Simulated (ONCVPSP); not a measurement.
# Chlorine: generating and testing an ONCV potential

Do these settings give a usable potential? It is generated, then checked for transferability, scattering, ghosts and hardness.

Program: ONCVPSP 4.0.1.1 (patched build). Reference atom: PBE, scalar-relativistic, spherical and spin-unpolarised. All values are calculated.

## (1) Starting point

The settings as typed:

```json
{
 "element": "chlorine (Cl, Z = 17)",
 "type": "optimised norm-conserving Vanderbilt (ONCV)",
 "frozen core": "[Ne]",
 "valence charge": "7",
 "reference configuration": "3s2 3p5",
 "partial waves": "3s: rc 1.10 bohr, ncon 3, nbas 8, qcut 5.5 1/bohr, 2 projectors, debl 2.6 Ha; 3p: rc 1.30 bohr, ncon 4, nbas 8, qcut 6.8 1/bohr, 3 projectors, debl 3.5 Ha; d scattering state at 0.06 Ha: rc 1.35 bohr, ncon 5, nbas 9, qcut 8.3 1/bohr, 3 projectors, debl 3.1 Ha",
 "local potential": "polynomial inside 0.80 bohr (lpopt 5, dvloc0 4 Ha)",
 "core correction": "Teter function, fcfact 3.25, rcfact 1.7"
}
```

An earlier all-electron run gives the scale for the radii.

All-electron outer shells of the reference configuration (PBE, scalar-relativistic, ld1.x):

| shell | level (eV) | outermost node (bohr) | outermost maximum (bohr) |
| --- | --- | --- | --- |
| 2s | -252.70 | 0.12 | 0.36 |
| 2p | -191.63 | – | 0.30 |
| 3s | -20.69 | 0.55 | 1.29 |
| 3p | -8.59 | 0.53 | 1.43 |

## (2) Generation

Contents of Cl.dat:

```
# ATOM AND REFERENCE CONFIGURATION
# atsym  z   nc   nv     iexc    psfile
  Cl 17.00    3    2        4      upf
#
#   n    l    f
    1    0    2.00
    2    0    2.00
    2    1    6.00
    3    0    2.00
    3    1    5.00
#
# PSEUDOPOTENTIAL AND OPTIMIZATION
# lmax
    2
#
#   l,   rc,      ep,       ncon, nbas, qcut
    0    1.10    0.00    3    8    5.50
    1    1.30    0.00    4    8    6.80
    2    1.35    0.06    5    9    8.30
#
# LOCAL POTENTIAL
# lloc, lpopt,  rc(5),   dvloc0
    4    5    0.80    4.00
#
# VANDERBILT-KLEINMAN-BYLANDER PROJECTORs
# l, nproj, debl
    0    2    2.60
    1    3    3.50
    2    3    3.10
#
# MODEL CORE CHARGE
# icmod, fcfact, rcfact
    3    3.25    1.70
#
# LOG DERIVATIVE ANALYSIS
# epsh1, epsh2, depsh
   -2.00    5.00    0.02
#
# OUTPUT GRID
# rlmax, drl
    6.00    0.01
#
# TEST CONFIGURATIONS
# ncnf
    4
# nvcnf
#   n    l    f
    2
    3    0    2.00
    3    1    4.00
#
    2
    3    0    2.00
    3    1    3.00
#
    2
    3    0    2.00
    3    1    2.00
#
    2
    3    0    1.00
    3    1    6.00
#
```

Command:

```sh
$ oncvpsp.x < Cl.dat > Cl.out
```

What the program wrote to Cl.out (without the consistency checks and plot data):

```text
ONCVPSP  (Optimized Norm-Conservinng Vanderbilt PSeudopotential)
scalar-relativistic version 4.0.1.1, modified

#   n    l    f        energy (Ha)
    1    0    2.00    -1.0110868E+02
    2    0    2.00    -9.2864454E+00
    2    1    6.00    -7.0422518E+00
    3    0    2.00    -7.6041725E-01
    3    1    5.00    -3.1586689E-01

Reference configufation results
  iterations    23
  all-electron total energy (Ha)   -4.61433302D+02

Begin loop to  construct optimized pseudo wave functions
and semi-local pseudopoentials for all angular momenta

   Wellstate for l =  0  n =  5
     eigenvalue =   1.8396
     asymptotic potential =   2.3396
     half-point radius =  3.6765

Calculating optimized projector #   1

 for l=   0

    Fraction of norm inside rc  0.230373
    Optimizing pswf for qcut=   5.49 a_B^-1,  ecut=  15.09 Ha
    Residual kinetic energy error=  1.16D-03 Ha

    Energy error per electron        Cutoff
         Ha          eV             Ha
         0.01000     0.27211       11.02
         0.00100     0.02721       15.52
         0.00010     0.00272       46.91
         0.00001     0.00027      122.67

Calculating optimized projector #   2

 for l=   0

    Fraction of norm inside rc  0.060093
    Optimizing pswf for qcut=   5.49 a_B^-1,  ecut=  15.09 Ha
    Residual kinetic energy error=  2.56D-03 Ha

    Energy error per electron        Cutoff
         Ha          eV             Ha
         0.01000     0.27211       11.02
         0.00100     0.02721       49.45
         0.00010     0.00272      207.69
         0.00001     0.00027      361.17

   Wellstate for l =  1  n =  5
     eigenvalue =   3.1841
     asymptotic potential =   3.6841
     half-point radius =  2.9931

   Wellstate for l =  1  n =  6
     eigenvalue =   6.6841
     asymptotic potential =   7.1841
     half-point radius =  2.7734

Calculating optimized projector #   1

 for l=   1

    Fraction of norm inside rc  0.266328
    Optimizing pswf for qcut=   6.79 a_B^-1,  ecut=  23.08 Ha
    Residual kinetic energy error=  1.95D-05 Ha

    Energy error per electron        Cutoff
         Ha          eV             Ha
         0.01000     0.27211        5.26
         0.00100     0.02721       13.08
         0.00010     0.00272       19.67
         0.00001     0.00027       26.54

Calculating optimized projector #   2

 for l=   1

    Fraction of norm inside rc  0.094547
    Optimizing pswf for qcut=   6.79 a_B^-1,  ecut=  23.08 Ha
    Residual kinetic energy error=  7.20D-04 Ha

    Energy error per electron        Cutoff
         Ha          eV             Ha
         0.01000     0.27211        7.93
         0.00100     0.02721       17.11
         0.00010     0.00272      141.04
         0.00001     0.00027      165.60

Calculating optimized projector #   3

 for l=   1

    Fraction of norm inside rc  0.065033
    Optimizing pswf for qcut=   6.79 a_B^-1,  ecut=  23.08 Ha
    Residual kinetic energy error=  1.49D-02 Ha

    Energy error per electron        Cutoff
         Ha          eV             Ha
         0.01000     0.27211       35.53
         0.00100     0.02721      114.55
         0.00010     0.00272      195.37
         0.00001     0.00027      217.60

   Wellstate for l =  2  n =  3
     eigenvalue =   0.0600
     asymptotic potential =   0.5600
     half-point radius = 30.2529

   Wellstate for l =  2  n =  5
     eigenvalue =   3.1600
     asymptotic potential =   3.6600
     half-point radius =  3.2185

   Wellstate for l =  2  n =  6
     eigenvalue =   6.2600
     asymptotic potential =   6.7600
     half-point radius =  2.9252

Calculating optimized projector #   1

 for l=   2

    Fraction of norm inside rc  0.001797
    Optimizing pswf for qcut=   8.29 a_B^-1,  ecut=  34.33 Ha
    Residual kinetic energy error=  2.32D-06 Ha

    Energy error per electron        Cutoff
         Ha          eV             Ha
         0.01000     0.27211        0.76
         0.00100     0.02721        8.36
         0.00010     0.00272       19.44
         0.00001     0.00027       28.80

Calculating optimized projector #   2

 for l=   2

    Fraction of norm inside rc  0.125028
    Optimizing pswf for qcut=   8.29 a_B^-1,  ecut=  34.33 Ha
    Residual kinetic energy error=  2.91D-03 Ha

    Energy error per electron        Cutoff
         Ha          eV             Ha
         0.01000     0.27211       29.14
         0.00100     0.02721       39.19
         0.00010     0.00272      106.64
         0.00001     0.00027      183.91

Calculating optimized projector #   3

 for l=   2

    Fraction of norm inside rc  0.089022
    Optimizing pswf for qcut=   8.29 a_B^-1,  ecut=  34.33 Ha
    Residual kinetic energy error=  1.24D-02 Ha

    Energy error per electron        Cutoff
         Ha          eV             Ha
         0.01000     0.27211       35.19
         0.00100     0.02721       45.27
         0.00010     0.00272      116.40
         0.00001     0.00027      241.13

Construct Vanderbilt / Kleinmman-Bylander projectors

B matrix Hermiticity error, ll=   0
   1   2   -1.4566E-04

  Orthonormal projector coefficients  1.5293E+01  3.8673E+00

B matrix Hermiticity error, ll=   1
   1   2   -2.0818E-04
   1   3    3.4894E-04
   2   3    1.7439E-04

  Orthonormal projector coefficients -5.3684E+02  5.3732E+00  1.0157E+00

B matrix Hermiticity error, ll=   2
   1   2   -1.0531E-05
   1   3    1.0967E-05
   2   3    1.2846E-04

  Orthonormal projector coefficients -5.7620E+01 -5.1306E+00 -1.6596E+00

Model core correction analysis
  based on d2Exc/dn_idn_j

d2excae - all-electron derivatives

   -3.535949D-02   -2.919261D-02
   -2.919331D-02   -2.694469D-02

d2excps - pseudofunction derivatives with no core correction

   -3.711453D-02   -3.058834D-02
   -3.058940D-02   -2.789676D-02

rms 2nd derivative error    1.403899E-03

rmatch, rhocmatch    0.8246    3.0893

Teter function model core charge with specified parameters

d2excps - pseudofunction derivatives with core correction

   -3.182440D-02   -2.707583D-02
   -2.707627D-02   -2.560084D-02

rms 2nd derivative error    2.411715E-03

Pseudoatom total energy  -15.056080

Diagnostic tests using Vanderbilt-Kleinman-Bylander pseudopotentials
  1 or more projectors used as specified by nproj input data

   l    rcore       rmatch      e in        delta e   norm test  slope test

   0   1.1055163   1.1390821  -0.7604173  -0.0000347   0.9999682   1.0000955
   0   1.1055163   1.1390821   1.8395827   0.0011501   1.0000780   1.0000780

   1   1.3070993   1.3467857  -0.3158669   0.0000013   1.0000426   0.9999996
   1   1.3070993   1.3467857   3.1841331   0.0000031   1.0002779   1.0002779
   1   1.3070993   1.3467857   6.6841331   0.0001661   1.0003431   1.0003431

   2   1.3548664   1.3960031   0.0600000  -0.0000227   1.0000769   1.0000769
   2   1.3548664   1.3960031   3.1600000  -0.0000266   1.0001868   1.0001868
   2   1.3548664   1.3960031   6.2600000   0.0001534   1.0003156   1.0003156

 Testing for bound ghosts
   n   l    E NL Schr. Eq   E Basis Diag.   E Cutoff

   1   0       -0.760452       -0.728938    212.62

       1                     -444.257234    230.14  WARNING - GHOST(-)
   2   1       -0.315866       -0.286379    230.14

 Testing for highly-localized positive-energy ghosts
       l    <radius>/rc     E Basis Diag.   E Cutoff

       0        0.637300        6.625955    212.62  WARNING - GHOST(+)

       1        0.345615       56.057700    230.14  WARNING - GHOST(+)

       1        0.679064       99.150271    230.14  WARNING - GHOST(+)

Test configuration 0

   n   l     f        eae           eps        diff
   1   0  2.0000 -101.10868280
   2   0  2.0000   -9.28644538
   2   1  6.0000   -7.04225176
   3   0  2.0000   -0.76041725   -0.76045197   -3.47D-05
   3   1  5.0000   -0.31586689   -0.31586560    1.29D-06

    Total energies and differences
      AE_ref= -4.61433302D+02  AE_tst= -4.61433302D+02  dif=  0.00D+00
      PS_ref= -1.50560803D+01  PS_tst= -1.50560803D+01  dif=  0.00D+00
      PSP excitation error=  0.00D+00

Test configuration 1

   n   l     f        eae           eps        diff
   1   0  2.0000 -101.58997250
   2   0  2.0000   -9.75782389
   2   1  6.0000   -7.51474620
   3   0  2.0000   -1.17943899   -1.17943931   -3.16D-07
   3   1  4.0000   -0.71388463   -0.71375660    1.28D-04

    Total energies and differences
      AE_ref= -4.61433302D+02  AE_tst= -4.60923400D+02  dif=  5.10D-01
      PS_ref= -1.50560803D+01  PS_tst= -1.45461889D+01  dif=  5.10D-01
      PSP excitation error=  1.15D-05

Test configuration 2

   n   l     f        eae           eps        diff
   1   0  2.0000 -102.16287788
   2   0  2.0000  -10.31132582
   2   1  6.0000   -8.07035097
   3   0  2.0000   -1.65066312   -1.65069963   -3.65D-05
   3   1  3.0000   -1.16439521   -1.16408191    3.13D-04

    Total energies and differences
      AE_ref= -4.61433302D+02  AE_tst= -4.59988241D+02  dif=  1.45D+00
      PS_ref= -1.50560803D+01  PS_tst= -1.36111811D+01  dif=  1.44D+00
      PSP excitation error=  1.62D-04

Test configuration 3

   n   l     f        eae           eps        diff
   1   0  2.0000 -102.81896836
   2   0  2.0000  -10.93703232
   2   1  6.0000   -8.69929363
   3   0  2.0000   -2.16371979   -2.16417130   -4.52D-04
   3   1  2.0000   -1.65791535   -1.65762650    2.89D-04

    Total energies and differences
      AE_ref= -4.61433302D+02  AE_tst= -4.58580469D+02  dif=  2.85D+00
      PS_ref= -1.50560803D+01  PS_tst= -1.22036486D+01  dif=  2.85D+00
      PSP excitation error=  4.01D-04

Test configuration 4

   n   l     f        eae           eps        diff
   1   0  2.0000 -101.15939060
   2   0  2.0000   -9.33659213
   2   1  6.0000   -7.09176892
   3   0  1.0000   -0.78450552   -0.78473526   -2.30D-04
   3   1  6.0000   -0.33585091   -0.33589916   -4.83D-05

    Total energies and differences
      AE_ref= -4.61433302D+02  AE_tst= -4.60986679D+02  dif=  4.47D-01
      PS_ref= -1.50560803D+01  PS_tst= -1.46093372D+01  dif=  4.47D-01
      PSP excitation error= -1.20D-04
```

Run time: 7.3 s. Hardware: 1 thread of Neoverse-N1, shared host.

All-electron and pseudo partial waves u(r) = r·R(r), from the program's wave files:

```
r (bohr)    3s AE   3s PS
   0.068   0.2026  0.0168
   0.135  -0.0627  0.0361
   0.202  -0.3062  0.0604
   0.270  -0.4245  0.0920
   0.338  -0.4208  0.1318
   0.405  -0.3333  0.1798
   0.473  -0.1946  0.2373
   0.540  -0.0355  0.3019
   0.608   0.1295  0.3736
   0.675   0.2836  0.4480
   0.742   0.4225  0.5236
   0.810   0.5444  0.5991
   0.878   0.6461  0.6709
   0.945   0.7269  0.7354
   1.013   0.7901  0.7917
   1.080   0.8353  0.8353
   1.148   0.8655  0.8655
   1.215   0.8819  0.8820
   1.283   0.8871  0.8871
   1.350   0.8825  0.8825
   1.418   0.8698  0.8699
   1.485   0.8511  0.8511
   1.553   0.8271  0.8271
   1.620   0.7996  0.7996
   1.688   0.7689  0.7689
   1.755   0.7368  0.7368
```

Densities times 4π (e/bohr³); a dash where the program caps the true core:

```
r (bohr)  pseudo valence  true core  model core
   0.068          0.1432          –       9.965
   0.202          0.3573          –       9.401
   0.338          0.7843          –       8.346
   0.473           1.385          –       6.978
   0.608           2.072          –       5.477
   0.742           2.696      6.338       4.034
   0.878            3.13      1.943       2.755
   1.013           3.274     0.5999       1.747
   1.148            3.11     0.1856       1.018
   1.283           2.723    0.05751      0.5378
   1.418           2.252    0.01795      0.2534
   1.553           1.792   0.005614      0.1033
   1.688           1.392   0.001768     0.03461
```

## (3) The configuration tests of the same run

The tests as a table, with energies relative to 3s2 3p5.

```tsv
valence configuration	charge	ΔE all-electron (eV)	error AE − PS (meV)
3s2 3p4	+1	13.875	+0.3
3s2 3p3	+2	39.322	+4.4
3s2 3p2	+3	77.630	+11
3s1 3p6	0	12.153	-3.3
```

## (4) Scattering by logarithmic derivatives

Taken from the files of the generation run. The phase is arctan(r·R′/R) of the radial function R, unwrapped, with energies in Ha. A pole is an energy at which the radial function vanishes at the test radius. The pseudo phase is shifted by a multiple of π to meet the all-electron one at the reference energy. Levels narrower than the energy grid can be missing from the poles. The last column is the largest difference on the grid between −0.5 and +0.5 Ha.

| channel | radius (bohr) | reference (Ha) | poles AE | poles PS | window around the reference with phases within 0.05 rad (Ha) | largest difference near zero (rad) |
| --- | --- | --- | --- | --- | --- | --- |
| s | 1.12 | -0.76 | none | none | the whole range | 0.000 |
| p | 1.32 | -0.32 | 3.69 | 3.69 | the whole range | 0.000 |
| d | 1.37 | 0.06 | 3.25 | 3.25 | the whole range | 0.000 |

Phases (rad) along the scan:

```
E (Ha)    s AE    s PS    p AE    p PS
 -1.98   0.357   0.354   0.700   0.699
 -1.62   0.148   0.146   0.505   0.504
 -1.26  -0.087  -0.088   0.232   0.232
 -0.90  -0.326  -0.326  -0.111  -0.111
 -0.54  -0.544  -0.544  -0.463  -0.463
 -0.18  -0.728  -0.728  -0.752  -0.752
  0.18  -0.876  -0.876  -0.963  -0.963
  0.54  -0.993  -0.993  -1.112  -1.112
  0.90  -1.087  -1.087  -1.220  -1.220
  1.26  -1.161  -1.161  -1.300  -1.300
  1.62  -1.222  -1.222  -1.363  -1.363
  1.98  -1.273  -1.273  -1.413  -1.413
  2.34  -1.315  -1.315  -1.455  -1.455
  2.70  -1.352  -1.352  -1.491  -1.491
  3.06  -1.383  -1.384  -1.522  -1.522
  3.42  -1.411  -1.412  -1.550  -1.550
  3.78  -1.435  -1.438  -1.577  -1.577
  4.14  -1.457  -1.462  -1.602  -1.602
  4.50  -1.477  -1.484  -1.627  -1.627
  4.86  -1.496  -1.507  -1.652  -1.652
```

## (5) Convergence and ghost test

From the same output: the cutoffs (Ha) at which the residual kinetic energy of the hardest occupied pseudo-wave falls to 1 and 0.1 mHa per electron are 16 Ha and 47 Ha.

The program's own ghost test: GHOST(-) flagged for p at -12088.9 eV; GHOST(+) flagged for s at 180.3 eV, p at 1525.4 eV, p at 2698.0 eV.

Cutoff (Ha) at which the first wave of each channel reaches a given error (Ha per electron):

```
  error      s     p     d
1.0e-02   11.0   5.3   0.8
3.2e-03   13.2   6.8   3.6
1.0e-03   15.5  13.1   8.4
3.2e-04   25.6  16.9  13.9
1.0e-04   46.9  19.7  19.4
3.2e-05   80.4  22.1  24.7
1.0e-05  122.7  26.5  28.8
```

## (6) Summary of results

```
                                                quantity                                    value
  cutoffs for 1 and 0.1 mHa per electron, occupied waves                          16 Ha and 47 Ha
                                            bound ghosts                        p at -12088.86 eV
                                          GHOST(+) flags  s at 180 eV, p at 1525 eV, p at 2698 eV
                            largest test error (AE − PS)                     +11 meV, for 3s2 3p2
largest phase difference near zero energy, channels read                                0.000 rad
 rms error of d²Exc/dn², without and with the model core                        1.40 and 2.41 mHa
```

**Reading.** It has a bound ghost (p), a state that the atom doesn't have, and that rules the file out. By total energies transferability is good: the largest error is 11 meV on 77.6 eV, for 3s2 3p2. Atomic tests can pass in spite of a ghost, since they solve only for the levels asked. The potential is soft on the atom at that tolerance: the looser tolerance needs 16 Ha. The tighter tolerance needs 47 Ha, and converged work needs a cutoff nearer that. At the looser tolerance the 3s wave is the slowest; 3p needs 13 Ha. Near zero energy the phases of the channels with partial waves agree within 0.001 rad. The program also flags highly localised states, GHOST(+) (s, p).
